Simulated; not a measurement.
# DyTe2As3: a trial structure relaxed

Aim: relax a trial structure of DyTe2As3 and see where it ends.

Program: an electronic-structure code. Level of theory: DFT PBE, scalar-relativistic, plane waves, PAW; 4f electrons in the core of a trivalent norm-conserving potential. These are calculated values, not measurements.

### 1 The structure to begin with

It takes space group R-3m (No. 166, trigonal). Conventional cell: a = 6.405 Å, b = 6.405 Å, c = 14.327 Å, α = 90.00°, β = 90.00°, γ = 120.00°. Dy (site symmetry -3m) has 6 As at 3.02 Å and 6 Te at 3.74 Å as nearest neighbours. Te (site symmetry 3m) is surrounded by 9 As at 3.49 to 3.68 Å and 4 Te at 3.64 to 3.87 Å and 3 Dy at 3.74 Å. As (site symmetry 2/m) has 2 Dy at 3.02 Å as nearest neighbours.

Coordinates:

```
CELL_PARAMETERS angstrom
3.20266 1.84905 4.77566
-3.20266 1.84905 4.77566
0.00000 -3.69811 4.77566
ATOMIC_POSITIONS crystal
Dy 0.00000 0.00000 0.00000
Te 0.62707 0.62707 0.62707
Te 0.37293 0.37293 0.37293
As 0.00000 0.50000 0.00000
As 0.50000 0.00000 0.00000
As 0.00000 0.00000 0.50000
```

A structure generator made this guess: species swapped into a database cell of Sc2AlCo3 (R-3m, No. 166), with Te on the Sc sites, Dy on the Al sites and As on the Co sites. Its size is a rough estimate.

### 2 The guess as it stands, on a coarse mesh

input.yaml reads:

```yaml
crystal:
  lattice:
    - [3.20265721, 1.849055, 4.77566012]
    - [-3.20265721, 1.849055, 4.77566012]
    - [0.0, -3.69811001, 4.77566012]
  atoms:
    - { symbol: Dy, position: [0.0, 0.0, 0.0] }
    - { symbol: Te, position: [0.62707001, 0.62707001, 0.62707001] }
    - { symbol: Te, position: [0.37292999, 0.37292999, 0.37292999] }
    - { symbol: As, position: [0.0, 0.5, 0.0] }
    - { symbol: As, position: [0.5, 0.0, 0.0] }
    - { symbol: As, position: [0.0, 0.0, 0.5] }
basis:
  ecutwfc: 630
kpoints:
  mp_grid: { grid: [3, 3, 3] }
hamiltonian:
  xc: pbe
  pseudopotentials:
    kind: paw
    paw: { Dy: "pseudopotentials/pbe/nc/lanthanide_3plus/Dy.nc.paw" }
scf:
  occupations: { method: gaussian, width: 0.1 }
  lower_state_search: "off"
output:
  forces: true
  stress: true
  eigenvalues: true
```

Launch:

```sh
$ dft run input.yaml --threads 1 --pin off --max-ram 2560MiB --backend cpu --events-out ev --progress --plain --runs-dir out
```

The log of the run, shortened:

```text
[...]
SCF converged after 9 iterations
Free energy (F): -29709.387317 eV
[...]
E sigma→0 (E₀):  -29709.366159 eV
Entropy (-TS):   -0.042317 eV (-7.053 meV/atom)
Fermi energy:    9.106030 eV
[...]
--- Forces (eV/Å), atoms counted from 1 ---
  atom   1  Dy     0.00000000     0.00000000     0.00000000
  atom   2  Te    -0.00000000    -0.00000000     0.24507977
  atom   3  Te     0.00000000     0.00000000    -0.24507977
  atom   4  As    -0.00000000    -0.00000000     0.00000000
  atom   5  As    -0.00000000     0.00000000     0.00000000
  atom   6  As     0.00000000    -0.00000000    -0.00000000
[...]
--- Stress (GPa, compression-positive) ---
       -7.408712       0.000000       0.000000
        0.000000      -7.408712       0.000000
        0.000000       0.000000      -7.620348
  P = ⅓ Tr σ = -7.4793 GPa (-74.793 kbar)
--- Band table (eV; the first three rows and the last of 6) ---
[...]
```

It took 5.6 s on 1 thread of Arm Neoverse V2, shared host; peak memory 0.5 GiB.

Read-out: pressure -7.5 GPa, largest force 0.25 eV/Å, gap on this mesh none (metal). A guess like this is first relaxed loosely on the coarse mesh.

(Continued in part 2 of 4.)
